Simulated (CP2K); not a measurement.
# PM3 run of CH6NOSi (SMILES [CH2]O[SiH2]N)

Aim: the energy difference between two shapes of CH6NOSi at PM3, from 2 runs. 

The results are computed with CP2K 2026.2.

4 further runs of the same task are left out: 1 that didn't finish, 3 set aside as unsound or not needed.

### 1 The system as given

CH6NOSi has 10 atoms, charge 0, and is taken as a doublet. As SMILES, `[CH2]O[SiH2]N`. The shape is that of a GFN2-xTB optimisation. This is one conformer, not always the lowest.

Bond lengths: C1–O2 1.332 Å, O2–Si3 1.632 Å, Si3–N4 1.726 Å, C1–H5 1.072 Å, C1–H6 1.072 Å, Si3–H7 1.459 Å, Si3–H8 1.463 Å, N4–H9 1.009 Å, N4–H10 1.006 Å. Some angles: C1–O2–Si3 133.6°, O2–Si3–N4 109.3°, O2–C1–H5 116.6°, O2–C1–H6 120.8°, O2–Si3–H7 97.5°, O2–Si3–H8 112.9°, N4–Si3–H7 118.9°, N4–Si3–H8 103.5°, Si3–N4–H9 119.2°, Si3–N4–H10 119.3°.

### 2 Energy and gradient at PM3

Input file molecule.xyz:

```xyz
10

C     -1.159390     1.088650    -1.087210
O     -0.270910     0.096880    -1.130170
Si     0.313700    -0.940480    -0.014590
N      0.868190    -0.051010     1.356220
H     -1.371110     1.584860    -2.013580
H     -1.583770     1.406050    -0.155220
H      1.292590    -1.604970    -0.867990
H     -0.715680    -1.818050     0.542460
H      1.410540     0.787470     1.212040
H      1.215850    -0.549380     2.158030
```

Input file calc.py:

```python
import numpy as np
from ase.io import read
from ase.calculators.cp2k import CP2K

atoms = read("molecule.xyz")
atoms.set_cell([15.0, 15.4, 16.2])
atoms.center()
cp2k_input = """
&FORCE_EVAL
  METHOD Quickstep
  &DFT
    CHARGE 0
    MULTIPLICITY 2
    SPIN_POLARIZED T
    &QS
      METHOD PM3
      EPS_DEFAULT 1.0E-10
      &SE
        &COULOMB
          CUTOFF [angstrom] 50
          RC_RANGE [angstrom] 0
        &END COULOMB
        &EXCHANGE
          CUTOFF [angstrom] 50
          RC_RANGE [angstrom] 0
        &END EXCHANGE
      &END SE
    &END QS
    &POISSON
      PERIODIC NONE
      POISSON_SOLVER ANALYTIC
    &END POISSON
    ! self-consistent field
    &SCF
      SCF_GUESS ATOMIC
      EPS_SCF 1.0E-07
      MAX_SCF 80
      ADDED_MOS 4
      &DIAGONALIZATION
        ALGORITHM STANDARD
      &END DIAGONALIZATION
      &MIXING
        METHOD DIRECT_P_MIXING
        ALPHA 0.4
      &END MIXING
    &END SCF
    &PRINT
      &MOMENTS
        PERIODIC F
        REFERENCE COM
        MAX_MOMENT 1
      &END MOMENTS
      &MO ON
        ENERGIES T
        OCCUPATION_NUMBERS T
        NDIGITS 6
        &EACH
          QS_SCF 0
        &END EACH
        ADD_LAST NUMERIC
      &END MO
      &HIRSHFELD OFF
      &END HIRSHFELD
    &END PRINT
  &END DFT
  ! atoms, cell and kinds
  &SUBSYS
  &END SUBSYS
&END FORCE_EVAL
"""
calculator = CP2K(command="cp2k.psmp -s", label="qs", inp=cp2k_input, basis_set=None, basis_set_file=None, potential_file=None, pseudo_potential=None, xc=None, cutoff=None, max_scf=None, charge=None, uks=False,
            force_eval_method=None, print_level="LOW", poisson_solver=None, stress_tensor=False)
atoms.calc = calculator
print("E / eV:", round(atoms.get_potential_energy(), 6))
forces = atoms.get_forces()
print(np.array2string(forces, precision=5, suppress_small=True))
print("largest force / (eV/A): %.4f" % np.linalg.norm(forces, axis=1).max())
```

Command:

```sh
$ OMP_NUM_THREADS=1 python calc.py
```

What it wrote:

```text
E / eV: -739.646156
[[ 0.59072 -0.94631  0.71508]
 [-1.25558  2.35934 -2.57343]
 [-0.26296 -1.17076  0.45065]
 [ 0.96449  1.26648  1.75466]
 [ 0.09929 -0.03038 -0.34857]
 [-0.16589  0.10478  0.29925]
 [ 0.55495 -0.61422 -0.17164]
 [-0.35143 -0.70426  0.11278]
 [-0.09132 -0.45735  0.05148]
 [-0.08226  0.19268 -0.29026]]
largest force / (eV/A): 3.7102
```

qs.out:

```text
CP2K| version string:                                       CP2K version 2026.2
 CP2K| Input file name                                                    qs.inp

 GLOBAL| Basis set file name                                           BASIS_SET
 GLOBAL| Potential file name                                           POTENTIAL
 GLOBAL| Coordinate file name                                      __STD_INPUT__
 GLOBAL| Method name                                                        CP2K
 GLOBAL| Project name                                                         qs
 GLOBAL| Run type                                                   ENERGY_FORCE
 GLOBAL| FFT library                                                       FFTW3
 GLOBAL| Diagonalization library                                       ScaLAPACK
 GLOBAL| Global print level                                                  LOW
 GLOBAL| Total number of message passing processes                             1
 GLOBAL| Number of threads for this process                                    1
 GLOBAL| CPU model name                                                  UNKNOWN

 GENERATE|  Preliminary Number of Bonds generated:                             0
 GENERATE|  Achieved consistency in connectivity generation.

[... 3 lines left out ...]
 *** WARNING in qs_kind_types.F:2264 :: Information provided in the input ***
[... 5 lines left out ...]
 *** WARNING in qs_kind_types.F:2264 :: Information provided in the input ***
[... 66 lines left out ...]
  Step     Update method      Time    Convergence         Total energy    Change
[... 38 lines left out ...]
  Total energy [eV]:                                         -739.64615628703893
[... 28 lines left out ...]
 SE_DIPOLE| Dipole type                                             non-periodic
[... 1 line left out ...]
 SE_DIPOLE| Moment [Debye]         -1.13812754       0.53295812      -1.19958196
[... 25 lines left out ...]
 dbcsr_finalize                    1037 11.1    0.002    0.002    0.006    0.006
[... 2 lines left out ...]
 -------------------------------------------------------------------------------
```

It took 0.74 s on 1 thread of Arm Neoverse V2, shared host.

### 3 The distorted shape, same level

Input file molecule.xyz:

```xyz
10

C     -1.137491     1.053542    -1.070947
O     -0.243314     0.102209    -1.099626
Si     0.297153    -0.936201    -0.020005
N      0.855617    -0.038182     1.372351
H     -1.377304     1.579944    -2.021082
H     -1.602671     1.392888    -0.146581
H      1.321577    -1.626044    -0.866033
H     -0.698515    -1.866737     0.515751
H      1.425201     0.824157     1.197856
H      1.240001    -0.568843     2.123541
```

Input file job.py:

```python
import numpy as np
from ase.io import read
from ase.calculators.cp2k import CP2K

atoms = read("molecule.xyz")
atoms.set_cell([15.0, 15.4, 16.1])
atoms.center()
template = """
&FORCE_EVAL
  METHOD QUICKSTEP
  &DFT
    CHARGE 0
    MULTIPLICITY 2
    SPIN_POLARIZED T
    &QS
      METHOD PM3
      EPS_DEFAULT 1.0E-10
      &SE
        &COULOMB
          CUTOFF [angstrom] 50
          RC_RANGE [angstrom] 0
        &END COULOMB
        &EXCHANGE
          CUTOFF [angstrom] 50
          RC_RANGE [angstrom] 0
        &END EXCHANGE
      &END SE
    &END QS
    # cluster boundary conditions
    &POISSON
      PERIODIC NONE
      POISSON_SOLVER ANALYTIC
    &END POISSON
    # SCF settings
    &SCF
      SCF_GUESS ATOMIC
      EPS_SCF 1.0E-07
      MAX_SCF 80
      ADDED_MOS 4
      &DIAGONALIZATION
        ALGORITHM STANDARD
      &END DIAGONALIZATION
      &MIXING
        METHOD DIRECT_P_MIXING
        ALPHA 0.4
      &END MIXING
    &END SCF
    # extra output
    &PRINT
      &MOMENTS
        PERIODIC F
        REFERENCE COM
        MAX_MOMENT 1
      &END MOMENTS
      &MO ON
        ENERGIES T
        OCCUPATION_NUMBERS T
        NDIGITS 6
        &EACH
          QS_SCF 0
        &END EACH
        ADD_LAST NUMERIC
      &END MO
      &HIRSHFELD OFF
      &END HIRSHFELD
    &END PRINT
  &END DFT
  # structure
  &SUBSYS
  &END SUBSYS
&END FORCE_EVAL
"""
calc = CP2K(command="cp2k.psmp -s", label="job", inp=template, basis_set=None, basis_set_file=None, potential_file=None, pseudo_potential=None, xc=None, cutoff=None, max_scf=None, charge=None, uks=False,
            force_eval_method=None, print_level="LOW", poisson_solver=None, stress_tensor=False)
atoms.calc = calc
e = atoms.get_potential_energy()
f = atoms.get_forces()
print(f"energy = {e:.6f} eV")
print("forces (eV/angstrom):")
for s, v in zip(atoms.get_chemical_symbols(), f):
    print(f"{s:2s} {v[0]:10.5f} {v[1]:10.5f} {v[2]:10.5f}")
```

Command:

```sh
$ OMP_NUM_THREADS=1 python job.py
```

What it wrote:

```text
energy = -739.541537 eV
forces (eV/angstrom):
C    -1.07950    1.08281    0.02017
O    -0.77940    2.25270   -3.50769
Si    0.85104   -2.18439    1.62924
N     1.29239    1.98611    0.75122
H     0.42115   -0.64933    0.64319
H     0.10850   -0.13481   -0.09387
H     0.25553   -0.34319    0.07516
H    -0.35777   -0.58365    0.12381
H    -0.82398   -1.63797    0.36725
H     0.11204    0.21170   -0.00848
```

job.out:

```text
CP2K| version string:                                       CP2K version 2026.2
 CP2K| Input file name                                                   job.inp

 GLOBAL| Basis set file name                                           BASIS_SET
 GLOBAL| Potential file name                                           POTENTIAL
 GLOBAL| Coordinate file name                                      __STD_INPUT__
 GLOBAL| Method name                                                        CP2K
 GLOBAL| Project name                                                        job
 GLOBAL| Run type                                                   ENERGY_FORCE
 GLOBAL| FFT library                                                       FFTW3
 GLOBAL| Diagonalization library                                       ScaLAPACK
 GLOBAL| Global print level                                                  LOW
 GLOBAL| Total number of message passing processes                             1
 GLOBAL| Number of threads for this process                                    1
 GLOBAL| CPU model name                                                  UNKNOWN

 GENERATE|  Preliminary Number of Bonds generated:                             0
 GENERATE|  Achieved consistency in connectivity generation.

[... 3 lines left out ...]
 *** WARNING in qs_kind_types.F:2264 :: Information provided in the input ***
[... 5 lines left out ...]
 *** WARNING in qs_kind_types.F:2264 :: Information provided in the input ***
[... 66 lines left out ...]
  Step     Update method      Time    Convergence         Total energy    Change
[... 46 lines left out ...]
  Total energy [eV]:                                         -739.54153687278779
[... 28 lines left out ...]
 SE_DIPOLE| Dipole type                                             non-periodic
[... 1 line left out ...]
 SE_DIPOLE| Moment [Debye]         -1.05607115       0.55281052      -0.94535511
[... 25 lines left out ...]
 dbcsr_finalize                    1309 11.2    0.002    0.002    0.008    0.008
[... 2 lines left out ...]
 -------------------------------------------------------------------------------
```

Run time: 0.76 s. Hardware: 1 thread of Arm Neoverse V2, shared host.

### 4 Outcome

Level: PM3.

| quantity | value |
| --- | --- |
| first shape: total energy | -27.18150 Eh |
| first shape: dipole moment | 1.74 D |
| first shape: HOMO energy (highest over α and β) | -7.82 eV |
| first shape: LUMO energy (lowest over α and β) | 0.83 eV |
| first shape: heat of formation | -48.0 kcal/mol |
| distorted shape: total energy | -27.17765 Eh |
| distorted shape: dipole moment | 1.52 D |
| distorted shape: HOMO energy (highest over α and β) | -7.76 eV |
| distorted shape: LUMO energy (lowest over α and β) | 0.84 eV |
| distorted shape: heat of formation | -45.6 kcal/mol |
| energy change with the atoms displaced | 0.105 eV |

What this shows: With the atoms displaced the energy rises by 0.10 eV (2.4 kcal/mol). The first shape isn't relaxed at this level, so the change isn't measured from a minimum.
